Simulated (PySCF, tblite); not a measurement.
# C₅H₁₇BGeO: geometry, infrared bands and NMR shifts

Wanted: the infrared bands and NMR shifts of C₅H₁₇BGeO (`CCC[O+](C)[BH2-][CH2][GeH3]`), by calculation.

Programs: tblite 0.8.0 and PySCF 2.14.0, with density-fitted response routines of our own. Each step states its level of theory. These are calculated values for one molecule in the gas phase, unless marked as measured. Atoms are numbered from 0 throughout.

**1. The molecule as given**

25 atoms, charge 0, multiplicity 1; geometry from: force field or distance geometry start.

Bonds of the start (Å): C0–C1 1.53, C1–C2 1.49, C2–O3 1.35, O3–C4 1.39, O3–B5 1.44, B5–C6 1.56, C6–Ge7 1.94, C0–H8 1.12, C0–H9 1.09, C0–H10 1.09, C1–H11 1.12, C1–H12 1.10, C2–H13 1.12, C2–H14 1.13, C4–H15 1.13, C4–H16 1.10, C4–H17 1.11, B5–H18 1.20, B5–H19 1.21, C6–H20 1.12, C6–H21 1.12, Ge7–H22 1.54, Ge7–H23 1.55, Ge7–H24 1.54.

**2. Geometry optimisation with GFN2-xTB**

Job settings and geometry (Å):

```
{"job": {"kind": "relax", "xc": "GFN2-xTB", "basis": "xTB"}, "charge": 0, "multiplicity": 1}
C     -2.666900     1.399800     0.882600
C     -1.954700     0.082800     0.586600
C     -0.649500     0.288500    -0.111800
O     -0.018500    -0.879900    -0.370400
C     -0.760100    -1.758300    -1.148400
B      1.287400    -0.805900    -0.967500
C      2.202000     0.404200    -0.589900
Ge     2.645500     0.571800     1.294400
H     -3.704800     1.073400     1.155100
H     -2.688500     2.049800     0.007400
H     -2.187400     1.810300     1.777200
H     -1.761400    -0.338800     1.609400
H     -2.691900    -0.563300     0.086000
H     -0.741800     0.896700    -1.046400
H     -0.049500     0.955400     0.573600
H     -0.100600    -2.667600    -1.261100
H     -1.679600    -2.137600    -0.675000
H     -0.901800    -1.383800    -2.185700
H      1.105000    -0.785100    -2.154700
H      1.859900    -1.835100    -0.703600
H      3.185600     0.225200    -1.101900
H      1.863200     1.387900    -1.003200
H      1.526500     0.064200     2.230000
H      2.870000     2.079100     1.562300
H      4.000900    -0.109400     1.564100
```

Run with:

```bash
$ OMP_NUM_THREADS=1 python probes_run.py task.json out
```

The driver reads the jobs from task.json and runs them one after another.

**Question.** This job is followed by: GFN2-xTB harmonic vibrations, gas phase; GIAO PBE0/pcSseg-1 NMR shielding, non-relativistic, gas phase. What will the session give for the following? strongest single infrared mode (GFN2-xTB); zero-point energy (GFN2-xTB); ¹³C shifts against TMS (PBE0/pcSseg-1); ¹H shifts against TMS (PBE0/pcSseg-1, means over atoms taken as alike); ¹⁷O shifts against H2O (PBE0/pcSseg-1); ¹¹B shifts against BF3·OEt2 (PBE0/pcSseg-1); ⁷³Ge shifts against GeMe4 (PBE0/pcSseg-1); surface potential, least and greatest.

**Answer**, as computed:

| quantity | value |
| --- | --- |
| strongest single infrared mode (GFN2-xTB) | 1970 cm⁻¹, 634 km/mol |
| zero-point energy (GFN2-xTB) | 130.1 kcal/mol |
| ¹³C shifts against TMS (PBE0/pcSseg-1) | 78.7, 63.3, 24.5, 11.5, -2.3 ppm |
| ¹H shifts against TMS (PBE0/pcSseg-1, means over atoms taken as alike) | 3.59, 3.51, 3.37, 3.35, 1.75, 1.01, 0.36 ppm |
| ¹⁷O shifts against H2O (PBE0/pcSseg-1) | 42.8 ppm |
| ¹¹B shifts against BF3·OEt2 (PBE0/pcSseg-1) | 8.9 ppm |
| ⁷³Ge shifts against GeMe4 (PBE0/pcSseg-1) | -245 ppm |
| surface potential, least and greatest | -1.03 V and 1.28 V |

Over 165 steps the energy fell by 1.303 eV; of the close pairs, O3–B5 changed most, 1.438 to 1.687 Å. All 69 modes are real, so the xTB geometry is a minimum. The strongest single mode, at 1970 cm⁻¹, moves mainly H23 and H22. Unscaled tight-binding wavenumbers are off by several per cent, some by more. Its intensities can rank the bands wrongly. The most deshielded carbon is C2 (sp3 CH2 bonded to O), at 78.7 ppm: deshielded by the electronegative neighbour. H15, H16, H17 (mean) (hydrogen on a methyl carbon bonded to O) lies farthest downfield among hydrogen, at 3.59 ppm; its carbon carries O, an electronegative neighbour. At PBE0/pcSseg-1: The widest tensor belongs to Ge7: span 212 ppm, with a paramagnetic part of -1182 ppm. Spin-orbit coupling is left out, which matters for shieldings and couplings at and beside the heavy atoms.

Wall times with 25 atoms in the input: PBE0/pcSseg-1 NMR shielding in PySCF, 2.5 min, on one thread of Arm Neoverse N1. The hosts were shared with other jobs, which can slow a run.
